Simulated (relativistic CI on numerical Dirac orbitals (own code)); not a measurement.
# Dy: one ion under different settings

Aim: see what numerical and physical settings do to the SCF, the total energy and the lowest levels of Dy.

Method: Dirac-Coulomb-Breit CI, KLI orbitals optimised for each configuration, model QED (radiative potential, 1s self-energy scaled to tabulated hydrogen-like ionisation energies), numerical settings as typed. Code: relativistic CI on numerical Dirac orbitals (own code) version 3.

### 1 Starting point

| Item | Value |
| --- | --- |
| ion | Dy (Dy I) |
| nuclear charge | 66 |
| electrons | 66 |
| isotope | A = 164 |

### 2 Usual settings

Settings, as recorded:

```ini
atom Dy  Z=66  charge=0  electrons=66
nucleus A=164  rms_radius_fm=5.2218
hamiltonian dirac-coulomb  breit=on  qed=on  c_scale=1
orbitals kli  potential=per-configuration
slater_scale 1
correlation none
mixing on
grid step=0.0125 r_max=323.6
scf mixing=0.4 start=green max_iterations=150 tolerance=2e-08 node_fill=0.05
configurations
  [Xe] 4f10 6s2
  [Xe] 4f10 7s2
  [Xe] 4f11 6s
  [Xe] 4f12
end
```

Run with:

```sh
$ python run_levels.py task.json out
```

The settings of every run stand in task.json; they run in order.

Main fields of the result record, rounded:

```text
{
  "status": "converged",
  "levels [i, E_cm, J2, conf, term, w_term, w_jj]": [
    [0, 0, 16, "4f10 6s2", "5I", 0.9478, 0.5509],
    [1, 4194.4797, 14, "4f10 6s2", "5I", 0.9762, 0.7432],
    [2, 7254.9657, 12, "4f10 6s2", "5I", 0.9678, 0.6445],
    [3, 9558.7694, 10, "4f10 6s2", "5I", 0.9453, 0.374],
    [4, 11353.404, 8, "4f10 6s2", "5I", 0.9293, 0.3815],
    [5, 17760.734, 10, "4f10 6s2", "5F", 0.8147, 0.4389],
    [6, 20255.894, 4, "4f10 6s2", "5S", 0.7609, 0.3657],
    [7, 20411.996, 16, "4f10 6s2", "3K", 0.7852, 0.4161],
    [8, 20476.567, 8, "4f10 6s2", "5F", 0.9312, 0.4556],
    [9, 22162.749, 6, "4f10 6s2", "5F", 0.9167, 0.6201],
    [10, 22624.958, 4, "4f10 6s2", "5F", 0.6906, 0.4554],
    [11, 23608.695, 2, "4f10 6s2", "5F", 0.8181, 0.5876],
    [12, 24466.542, 14, "4f10 6s2", "3K", 0.8835, 0.4986],
    [13, 24929.984, 12, "4f10 6s2", "3H", 0.5395, 0.4205],
    "... 16 more rows left out ..."
  ],
  "total_energy [Ha]": -12142.403385,
  "n_levels_all": 309,
  "overlap": 1.57776e-11,
  "scf_iterations": [46, 15, 39, 61],
  "orbital_energies [Ha]": {"1s": -1967.89, "2s": -327.755, "2p1/2": -311.64, "2p3/2": -282.31, "3s": -73.2363, "3p1/2": -66.2304, "3p3/2": -60.1287, "3d3/2": -48.1251, "3d5/2": -46.7941, "4s": -14.7865, "4p1/2": -12.0212, "4p3/2": -10.6716, "4d3/2": -6.12132, "4d5/2": -5.87732, "5s": -2.12328, "5p1/2": -1.38038, "5p3/2": -1.20909, "4f5/2": -0.481799, "4f7/2": -0.449651, "6s": -0.471242},
  "configurations [conf, odd, states, E_av_Ha, breit_Ha, qed_Ha]": [
    ["4f10 6s2", 0, 1001, -12161.44882, 11.53, 7.748],
    ["4f10 7s2", 0, 1001, -12161.14437, 11.53, 7.748],
    ["4f11 6s", 1, 728, -12161.14092, 11.53, 7.748],
    ["4f12", 0, 91, -12160.7055, 11.53, 7.747]
  ],
  "scf_steps of the first configuration [iteration, E_Ha, residual, outer_eigenvalue_Ha]": [
    [1, -12154.7855, 1.6, -0.2348],
    [2, -12141.49233, 4.75, -0.1812],
    [3, -12160.6107, 0.688, -0.327],
    [4, -12161.30531, 0.426, -0.3258],
    [5, -12161.39507, 0.364, -0.2865],
    [6, -12161.44335, 0.205, -0.2594],
    [7, -12161.44755, 0.173, -0.2465],
    [8, -12161.42946, 0.347, -0.1483],
    [9, -12161.44992, 0.15, -0.2368],
    [10, -12161.4451, 0.235, -0.1797],
    ["...", "...", "...", "..."],
    [37, -12161.44883, 0.000885, -0.4712],
    [38, -12161.44881, 0.000677, -0.4712],
    [39, -12161.44886, 0.00029, -0.471],
    [40, -12161.44885, 0.000128, -0.4712],
    [41, -12161.44882, 9.73e-06, -0.4712],
    [42, -12161.44883, 1e-05, -0.4712],
    [43, -12161.44882, 4.45e-06, -0.4712],
    [44, -12161.44882, 4.93e-07, -0.4712],
    [45, -12161.44882, 2.55e-07, -0.4712],
    [46, -12161.44882, 7.3e-09, -0.4712]
  ]
}
```

Run time: 1.1 s. Hardware: 1 thread, shared host.

### 3 End of the grid 970.8, speed-of-light factor 2, Slater scale 0.5

Settings, as recorded:

```ini
atom Dy  Z=66  charge=0  electrons=66
nucleus A=164  rms_radius_fm=5.2218
hamiltonian dirac-coulomb  breit=on  qed=on  c_scale=2
orbitals kli  potential=per-configuration
slater_scale 0.5
correlation none
mixing on
grid step=0.0125 r_max=970.8
scf mixing=0.4 start=green max_iterations=150 tolerance=2e-08 node_fill=0.05
configurations
  [Xe] 4f10 6s2
  [Xe] 4f10 7s2
  [Xe] 4f11 6s
  [Xe] 4f12
end
```

Main fields:

```text
{
  "status": "converged",
  "levels [i, E_cm, J2, conf, term, w_term]": [
    [0, 0, 16, "4f10 6s2", "5I", 0.9853],
    [1, 1040.9585, 14, "4f10 6s2", "5I", 0.9933],
    [2, 1878.7837, 12, "4f10 6s2", "5I", 0.9932],
    [3, 2551.8301, 10, "4f10 6s2", "5I", 0.9892],
    [4, 3086.059, 8, "4f10 6s2", "5I", 0.984],
    [5, 8864.1922, 10, "4f10 6s2", "5F", 0.9584],
    [6, 9500.4065, 8, "4f10 6s2", "5F", 0.9803],
    [7, 9575.6817, 4, "4f10 6s2", "5S", 0.9626],
    "... 22 more rows left out ..."
  ],
  "total_energy [Ha]": -11752.192745,
  "n_levels_all": 309,
  "overlap": 1.86887e-11,
  "scf_iterations": [14, 14, 71, 49],
  "orbital_energies [Ha]": {"1s": -1871.66, "2s": -302.512, "2p1/2": -288.093, "2p3/2": -281.558, "3s": -67.0432, "3p1/2": -60.6339, "3p3/2": -59.2858, "3d3/2": -47.5789, "3d5/2": -47.248, "4s": -13.0786, "4p1/2": -10.5381, "4p3/2": -10.2429, "4d3/2": -5.7817, "4d5/2": -5.72133, "5s": -1.62661, "5p1/2": -0.959742, "5p3/2": -0.923234, "4f5/2": -0.283136, "4f7/2": -0.274499, "6s": -0.177213},
  "configurations [conf, odd, states, E_av_Ha, breit_Ha, qed_Ha]": [
    ["4f10 6s2", 0, 1001, -11759.78475, 2.74, 4.965],
    ["4f10 7s2", 0, 1001, -11759.49602, 2.74, 4.965],
    ["4f11 6s", 1, 728, -11759.58452, 2.739, 4.965],
    ["4f12", 0, 91, -11759.16115, 2.739, 4.965]
  ],
  "scf_steps of the first configuration [iteration, E_Ha, residual, outer_eigenvalue_Ha]": [
    [1, -11756.46676, 1.28, -0.2062],
    [2, -11759.46654, 0.305, -0.1717],
    [3, -11759.71703, 0.188, -0.1754],
    [4, -11759.76786, 0.0856, -0.1754],
    [5, -11759.78, 0.0336, -0.1765],
    [6, -11759.78641, 0.0147, -0.1777],
    [7, -11759.78499, 0.00218, -0.1773],
    [8, -11759.78482, 0.000665, -0.1772],
    [9, -11759.78476, 8.66e-05, -0.1772],
    [10, -11759.78476, 3.14e-05, -0.1772],
    [11, -11759.78475, 1.67e-06, -0.1772],
    [12, -11759.78475, 8.22e-07, -0.1772],
    [13, -11759.78475, 2.28e-08, -0.1772],
    [14, -11759.78475, 1.32e-09, -0.1772]
  ]
}
```

It took 1.1 s on 1 thread, shared host.

A changed speed of light describes a fictitious ion. The QED potentials keep the true α.

### 4 Grid step 0.006, potential mixing 0.9

Settings, as recorded:

```ini
atom Dy  Z=66  charge=0  electrons=66
nucleus A=164  rms_radius_fm=5.2218
hamiltonian dirac-coulomb  breit=on  qed=on  c_scale=1
orbitals kli  potential=per-configuration
slater_scale 1
correlation none
mixing on
grid step=0.006 r_max=323.6
scf mixing=0.9 start=green max_iterations=150 tolerance=2e-08 node_fill=0.05
configurations
  [Xe] 4f10 6s2
  [Xe] 4f10 7s2
  [Xe] 4f11 6s
  [Xe] 4f12
end
```

Main fields:

```text
{
  "status": "converged",
  "levels [i, E_cm, J2, conf, term, w_term]": [
    [0, 0, 16, "4f10 6s2", "5I", 0.9478],
    [1, 4194.4796, 14, "4f10 6s2", "5I", 0.9762],
    [2, 7254.9655, 12, "4f10 6s2", "5I", 0.9678],
    [3, 9558.7693, 10, "4f10 6s2", "5I", 0.9453],
    [4, 11353.403, 8, "4f10 6s2", "5I", 0.9293],
    [5, 17760.734, 10, "4f10 6s2", "5F", 0.8147],
    [6, 20255.894, 4, "4f10 6s2", "5S", 0.7609],
    [7, 20411.997, 16, "4f10 6s2", "3K", 0.7852],
    "... 22 more rows left out ..."
  ],
  "total_energy [Ha]": -12142.403543,
  "n_levels_all": 309,
  "overlap": 6.19123e-13,
  "scf_iterations": [67, 24, 28, 144],
  "orbital_energies [Ha]": {"1s": -1967.89, "2s": -327.755, "2p1/2": -311.64, "2p3/2": -282.31, "3s": -73.2363, "3p1/2": -66.2304, "3p3/2": -60.1287, "3d3/2": -48.1251, "3d5/2": -46.7941, "4s": -14.7865, "4p1/2": -12.0212, "4p3/2": -10.6716, "4d3/2": -6.12132, "4d5/2": -5.87732, "5s": -2.12329, "5p1/2": -1.38038, "5p3/2": -1.20909, "4f5/2": -0.481799, "4f7/2": -0.449651, "6s": -0.471242},
  "configurations [conf, odd, states, E_av_Ha, breit_Ha, qed_Ha]": [
    ["4f10 6s2", 0, 1001, -12161.44899, 11.53, 7.748],
    ["4f10 7s2", 0, 1001, -12161.14453, 11.53, 7.748],
    ["4f11 6s", 1, 728, -12161.14108, 11.53, 7.748],
    ["4f12", 0, 91, -12160.70567, 11.53, 7.747]
  ],
  "scf_steps of the first configuration [iteration, E_Ha, residual, outer_eigenvalue_Ha]": [
    [1, -12154.78566, 1.6, -0.2348],
    [2, -12093.584, 5.15, -0.1432],
    [3, -12159.35305, 0.612, -0.4582],
    [4, -12161.06936, 0.691, -0.3549],
    [5, -12161.32662, 0.492, -0.3426],
    [6, -12161.36579, 0.422, -0.2982],
    [7, -12161.43638, 0.225, -0.2685],
    [8, -12161.43247, 0.245, -0.2772],
    [9, -12161.43388, 0.239, -0.2742],
    [10, -12161.45116, 0.102, -0.22],
    ["...", "...", "...", "..."],
    [58, -12161.44898, 3.77e-05, -0.4712],
    [59, -12161.44899, 2.07e-05, -0.4712],
    [60, -12161.44899, 1.17e-05, -0.4712],
    [61, -12161.44899, 7.08e-06, -0.4712],
    [62, -12161.44899, 1.47e-05, -0.4712],
    [63, -12161.44899, 4.33e-06, -0.4712],
    [64, -12161.44899, 4.89e-06, -0.4712],
    [65, -12161.44899, 3.24e-07, -0.4712],
    [66, -12161.44899, 1.34e-07, -0.4712],
    [67, -12161.44899, 4.92e-09, -0.4712]
  ]
}
```

Run time: 3.4 s. Hardware: 1 thread, shared host.

### 5 Comparison

| setting | total energy less usual (Ha) | largest shift of a level among the lowest eight of both runs, same label and place (cm⁻¹) | SCF iterations | time | lowest level | kind of change |
| --- | --- | --- | --- | --- | --- | --- |
| usual | 0 | 0 | 161 | 1.1 s | 4f10 6s2 5I8 | - |
| end of the grid 970.8, speed-of-light factor 2, Slater scale 0.5 | 390 | 10700 | 148 | 1.1 s | 4f10 6s2 5I8 | unphysical constant |
| grid step 0.006, potential mixing 0.9 | -0.000158 | 0 | 263 | 3.4 s | 4f10 6s2 5I8 | numerical |

### 6 Results

| quantity | value |
| --- | --- |
| lowest level, usual settings | 4f10 6s2 5I8 |
| total energy | -12142.4034 Ha |
| first excitation | 4194.5 cm⁻¹ |

Among the runs whose levels can be followed, they move most under «end of the grid 970.8, speed-of-light factor 2, Slater scale 0.5» (unphysical constant), by up to 10700 cm⁻¹. «Grid step 0.006, potential mixing 0.9» costs 263 SCF iterations against 161. Only the listed configurations are in the model. Near neutrality, missing correlation can shift configurations against each other by thousands of cm⁻¹.
